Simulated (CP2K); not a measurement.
# SiBrCl3 (bromotrichlorosilane) at B3LYP/cc-pVDZ

Aim: the vertical ionisation energy of SiBrCl3 (bromotrichlorosilane) at B3LYP/cc-pVDZ, from 2 runs. 

Program for the calculation: CP2K 2026.2.

2 further runs of the same task are left out: 2 that didn't finish.

## Step 1: Starting point

SiBrCl3 has 5 atoms, charge 0, and is taken as a singlet. As SMILES, `Cl[Si](Cl)(Cl)Br`. The shape is that of a PBE0-D4/def2-TZVP optimisation.

Bond lengths: Cl1–Si2 2.023 Å, Si2–Cl3 2.023 Å, Si2–Cl4 2.023 Å, Si2–Br5 2.188 Å. Angles: Cl1–Si2–Cl3 109.3°, Cl1–Si2–Cl4 109.3°, Cl1–Si2–Br5 109.7°, Cl3–Si2–Cl4 109.3°, Cl3–Si2–Br5 109.7°, Cl4–Si2–Br5 109.7°.

## Step 2: The energy at B3LYP/cc-pVDZ

The input, molecule.inp:

```
&FORCE_EVAL
  METHOD QS
  &DFT
    BASIS_SET_FILE_NAME ./cc_pvdz.basis
    POTENTIAL_FILE_NAME POTENTIAL
    CHARGE 0
    MULTIPLICITY 1
    &QS
      METHOD GAPW
      EPS_DEFAULT 1.0E-10
    &END QS
    &MGRID
      CUTOFF 280
      REL_CUTOFF 50
      NGRIDS 4
    &END MGRID
    &POISSON
      PERIODIC NONE
      POISSON_SOLVER MULTIPOLE
    &END POISSON
    &SCF
      SCF_GUESS ATOMIC
      EPS_SCF 1.0E-07
      MAX_SCF 150
      ADDED_MOS 3
      &DIAGONALIZATION
        ALGORITHM STANDARD
      &END DIAGONALIZATION
      &MIXING
        METHOD DIRECT_P_MIXING
        ALPHA 0.4
      &END MIXING
    &END SCF
    &XC
      &XC_FUNCTIONAL
        &HYB_GGA_XC_B3LYP
        &END HYB_GGA_XC_B3LYP
      &END XC_FUNCTIONAL
      &HF
        FRACTION 0.2
        &SCREENING
          EPS_SCHWARZ 1.0E-10
          SCREEN_ON_INITIAL_P F
        &END SCREENING
        &INTERACTION_POTENTIAL
          POTENTIAL_TYPE COULOMB
        &END INTERACTION_POTENTIAL
        &MEMORY
          MAX_MEMORY 1050
        &END MEMORY
      &END HF
    &END XC
    &PRINT
      &MOMENTS
        PERIODIC F
        REFERENCE COM
        MAX_MOMENT 1
      &END MOMENTS
      &MO ON
        ENERGIES T
        OCCUPATION_NUMBERS T
        NDIGITS 6
        &EACH
          QS_SCF 0
        &END EACH
        ADD_LAST NUMERIC
      &END MO
      &LOWDIN ON
      &END LOWDIN
      &HIRSHFELD OFF
      &END HIRSHFELD
      &MO_MOLDEN ON
        NDIGITS 8
      &END MO_MOLDEN
    &END PRINT
  &END DFT
  &SUBSYS
    &CELL
      ABC [angstrom] 10 10.2 10.2
      PERIODIC NONE
    &END CELL
    &COORD
      Cl     3.944700     4.434200     6.717200
      Si     4.801000     4.609300     4.892400
      Cl     6.488100     3.493700     4.836400
      Cl     3.511900     3.942200     3.482800
      Br     5.292000     6.706300     4.507700
    &END COORD
    &KIND Cl
      BASIS_SET cc-pVDZ
      POTENTIAL ALL
      LEBEDEV_GRID 194
      RADIAL_GRID 100
    &END KIND
    &KIND Si
      BASIS_SET cc-pVDZ
      POTENTIAL ALL
      LEBEDEV_GRID 194
      RADIAL_GRID 100
    &END KIND
    &KIND Br
      BASIS_SET cc-pVDZ
      POTENTIAL ALL
      LEBEDEV_GRID 194
      RADIAL_GRID 100
    &END KIND
  &END SUBSYS
&END FORCE_EVAL
&GLOBAL
  PROJECT molecule
  RUN_TYPE ENERGY
  PRINT_LEVEL MEDIUM
&END GLOBAL
```

Started as:

```bash
$ OMP_NUM_THREADS=1 cp2k.psmp -i molecule.inp > molecule.out 2>&1
```

The log of the run:

```text
CP2K| version string:                                       CP2K version 2026.2
[...]
 GLOBAL| Method name                                                        CP2K
[...]
 GLOBAL| Run type                                                         ENERGY
[...]
 DFT| Spin restricted Kohn-Sham (RKS) calculation                            RKS
 DFT| Multiplicity                                                             1
[...]
 DFT| Charge                                                                   0
[...]
 FUNCTIONAL| HYB_GGA_XC_B3LYP:
[...]
 QS| Method:                                                                GAPW
[...]
 QS| Density cutoff [a.u.]:                                                140.0
[...]
 QS| Relative density cutoff [a.u.]:                                        25.0
[...]
                             - Atoms:                                          5
[...]
                             - Spherical basis functions:                     99
[...]
 Number of electrons:                                                        100
[...]
     1 P_Mix/Diag. 0.40E+00   53.4     0.73924104     -4245.2400345342 -4.25E+03
[...]
    14 DIIS/Diag.  0.15E-07    1.4     0.00000003     -4244.5053703305 -3.64E-12
  *** SCF run converged in    14 steps ***
[...]
  Overlap energy of the core charge distribution:               0.00000010211030
  Self energy of the core charge distribution:              -1413.31992628085686
  Core Hamiltonian energy:                                  -3033.41618829780691
  Hartree energy:                                             196.31258862715180
  Exchange-correlation energy:                                -24.64945665034467
  Hartree-Fock Exchange energy:                               -38.54608849568986
[...]
                     Mulliken Population Analysis
 #  Atom  Element  Kind  Atomic population                           Net charge
       1     Cl       1         17.134164                             -0.134164
       2     Si       2         13.480410                              0.519590
       3     Cl       1         17.134932                             -0.134932
       4     Cl       1         17.135437                             -0.135437
       5     Br       3         35.115058                             -0.115058
 # Total charge                            100.000000                  0.000000
[...]
  Dipole moment [Debye]
    X=  0.4459792E-01 Y=  0.1881341E+00 Z= -0.2049693E-01  Total=      0.1944313
 ENERGY| Total FORCE_EVAL ( QS ) energy [hartree]          -4244.505370330492951
[...]
```

It took 73 s on 1 thread of Arm Neoverse V2, shared host; peak memory 0.67 GiB.

## Step 3: The doublet cation, same level

The input, molecule.xyz:

```xyz
5

Cl    -0.852900    -0.217700     1.821600
Si     0.003400    -0.042600    -0.003200
Cl     1.690500    -1.158200    -0.059200
Cl    -1.285700    -0.709700    -1.412800
Br     0.494400     2.054400    -0.387900
```

The input, calc.inp:

```
&FORCE_EVAL
    METHOD Quickstep
    &DFT
        BASIS_SET_FILE_NAME ./cc_pvdz.basis
        POTENTIAL_FILE_NAME POTENTIAL
        CHARGE 1
        MULTIPLICITY 2
        UNRESTRICTED_KOHN_SHAM T
        &QS
            METHOD GAPW
            EPS_DEFAULT 1.0E-10
        &END QS
        &MGRID
            CUTOFF 280
            REL_CUTOFF 50
            NGRIDS 4
        &END MGRID
        &POISSON
            PERIODIC NONE
            POISSON_SOLVER MULTIPOLE
        &END POISSON
        &SCF
            SCF_GUESS ATOMIC
            EPS_SCF 1.0E-06
            MAX_SCF 50
            &OT ON
                MINIMIZER DIIS
                PRECONDITIONER FULL_ALL
            &END OT
            &OUTER_SCF
                EPS_SCF 1.0E-06
                MAX_SCF 5
            &END OUTER_SCF
        &END SCF
        &XC
            &XC_FUNCTIONAL
                &HYB_GGA_XC_B3LYP
                &END HYB_GGA_XC_B3LYP
            &END XC_FUNCTIONAL
            &HF
                FRACTION 0.2
                &SCREENING
                    EPS_SCHWARZ 1.0E-10
                    SCREEN_ON_INITIAL_P F
                &END SCREENING
                &INTERACTION_POTENTIAL
                    POTENTIAL_TYPE COULOMB
                &END INTERACTION_POTENTIAL
                &MEMORY
                    MAX_MEMORY 1050
                &END MEMORY
            &END HF
        &END XC
        &PRINT
            &MOMENTS
                PERIODIC F
                REFERENCE COM
                MAX_MOMENT 1
            &END MOMENTS
            &MO_CUBES
                NLUMO 1
                NHOMO -1
                WRITE_CUBE F
            &END MO_CUBES
            &LOWDIN ON
            &END LOWDIN
            &HIRSHFELD OFF
            &END HIRSHFELD
        &END PRINT
    &END DFT
    &SUBSYS
        &CELL
            ABC [angstrom] 10 10.2 10.2
            PERIODIC NONE
        &END CELL
        &TOPOLOGY
            COORD_FILE_NAME molecule.xyz
            COORD_FILE_FORMAT XYZ
            &CENTER_COORDINATES
            &END CENTER_COORDINATES
        &END TOPOLOGY
        &KIND Cl
            BASIS_SET cc-pVDZ
            POTENTIAL ALL
            LEBEDEV_GRID 194
            RADIAL_GRID 100
        &END KIND
        &KIND Si
            BASIS_SET cc-pVDZ
            POTENTIAL ALL
            LEBEDEV_GRID 194
            RADIAL_GRID 100
        &END KIND
        &KIND Br
            BASIS_SET cc-pVDZ
            POTENTIAL ALL
            LEBEDEV_GRID 194
            RADIAL_GRID 100
        &END KIND
    &END SUBSYS
&END FORCE_EVAL
&GLOBAL
    PROJECT calc
    RUN_TYPE ENERGY
    PRINT_LEVEL MEDIUM
&END GLOBAL
```

Started as:

```bash
$ OMP_NUM_THREADS=1 cp2k.psmp -i calc.inp -o calc.out
```

The log of the run:

```text
CP2K| version string:                                       CP2K version 2026.2
[...]
 GLOBAL| Method name                                                        CP2K
[...]
 GLOBAL| Run type                                                         ENERGY
[...]
 DFT| Spin unrestricted (spin-polarized) Kohn-Sham calculation               UKS
 DFT| Multiplicity                                                             2
[...]
 DFT| Charge                                                                   1
[...]
 FUNCTIONAL| HYB_GGA_XC_B3LYP:
[...]
 QS| Method:                                                                GAPW
[...]
 QS| Density cutoff [a.u.]:                                                140.0
[...]
 QS| Relative density cutoff [a.u.]:                                        25.0
[...]
                             - Atoms:                                          5
[...]
                             - Spherical basis functions:                     99
[...]
 Number of electrons:                                                         50
[...]
     1 OT DIIS     0.15E+00   54.0     0.19180207     -4158.8785166214 -4.16E+03
[...]
    44 OT DIIS     0.15E+00    2.4     0.00000100     -4244.1042197598 -5.75E-08
  *** SCF run converged in    44 steps ***
[...]
  Overlap energy of the core charge distribution:               0.00000010211030
  Self energy of the core charge distribution:              -1413.31992628085686
  Core Hamiltonian energy:                                  -3033.72441080889848
  Hartree energy:                                             196.65090559193132
  Exchange-correlation energy:                                -24.35252917043044
  Hartree-Fock Exchange energy:                               -38.46406890020531
[...]
                     Mulliken Population Analysis
 #  Atom  Element  Kind  Atomic population (alpha,beta) Net charge  Spin moment
       1     Cl       1         8.564049     8.348707     0.087244     0.215342
       2     Si       2         6.719079     6.793630     0.487291    -0.074552
       3     Cl       1         8.545114     8.401093     0.053793     0.144020
       4     Cl       1         8.561957     8.355920     0.082123     0.206037
       5     Br       3        17.609802    17.100649     0.289549     0.509153
 # Total charge and spin       50.000000    49.000000     1.000000     1.000000
[...]
  Dipole moment [Debye]
    X= -0.2481474E+00 Y=  0.2184653E+00 Z=  0.4589477E-01  Total=      0.3337822
[...]
 HOMO - LUMO gap [eV] :    1.083054
 ENERGY| Total FORCE_EVAL ( QS ) energy [hartree]          -4244.104219759847183
[...]
```

Run time: 4.7 min. Hardware: 1 thread of Arm Neoverse V2, shared host; peak memory 0.81 GiB.

## Step 4: Summary of results

Level: B3LYP/cc-pVDZ.

| quantity | value |
| --- | --- |
| singlet SiBrCl3: total energy | -4244.50537 Eh |
| singlet SiBrCl3: dipole moment | 0.19 D |
| singlet SiBrCl3: HOMO energy | -8.61 eV |
| singlet SiBrCl3: LUMO energy | -1.01 eV |
| singlet SiBrCl3: HOMO–LUMO gap | 7.60 eV |
| doublet cation: total energy | -4244.10422 Eh |
| doublet cation: HOMO energy (highest over α and β) | -14.20 eV |
| doublet cation: LUMO energy (lowest over α and β) | -13.12 eV |
| doublet cation: ⟨S²⟩ | 0.753 |
| vertical ionisation energy (to the doublet cation) | 10.916 eV |

What this shows: The vertical ionisation energy comes to 10.92 eV (252 kcal/mol). −ε(HOMO) before ionisation, 8.61 eV, is 2.30 eV below this ionisation energy.
